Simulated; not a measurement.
# SnPb: the cost of one run

Method: DFT PBE, scalar-relativistic, plane waves, PAW.

## 1. The starting structure

The structure is triclinic, space group P1 (No. 1). The conventional cell has a = 3.440 Å, b = 3.450 Å, c = 5.640 Å, α = 89.81°, β = 89.97°, γ = 60.26°. Around Sn (site symmetry 1) lie 6 Sn at 3.44 to 3.46 Å and 6 Pb at 3.44 to 3.46 Å. Around Pb (site symmetry 1) lie 6 Pb at 3.44 to 3.46 Å and 6 Sn at 3.44 to 3.46 Å.

Cell or atoms stand a little off a more symmetric structure (P-6m2 at a tolerance of 0.3 Å), so results at this geometry aren't those of that ideal crystal.

Coordinates:

```
CELL_PARAMETERS angstrom
3.43973 0.00000 0.00000
1.71132 2.99544 0.00000
0.00250 0.01961 5.63977
ATOMIC_POSITIONS crystal
Sn 0.66654 0.66857 0.74988
Pb 0.33346 0.33143 0.25012
```

The structure comes from the Materials Project (structure only).

## 2. Reference: the cell as listed

input.yaml

```yaml
crystal:
  lattice:
    - [3.4397344386, 0.0, 0.0]
    - [1.7113223084, 2.995435781, 0.0]
    - [0.0025017891, 0.0196088281, 5.6397692098]
  atoms:
    - { symbol: Sn, position: [0.66654133, 0.66857148, 0.74988009] }
    - { symbol: Pb, position: [0.33346067, 0.33142752, 0.25012191] }
basis:
  ecutwfc: 420
kpoints:
  mp_grid: { grid: [14, 14, 8] }
hamiltonian:
  xc: pbe
scf:
  occupations: { method: gaussian, width: 0.1 }
output:
  forces: true
  stress: true
  eigenvalues: true
  populations: true
```

Q: Estimate wall time and peak memory on 1 thread of an Arm CPU, shared host.

About 95 s, with a peak of 1 GiB.
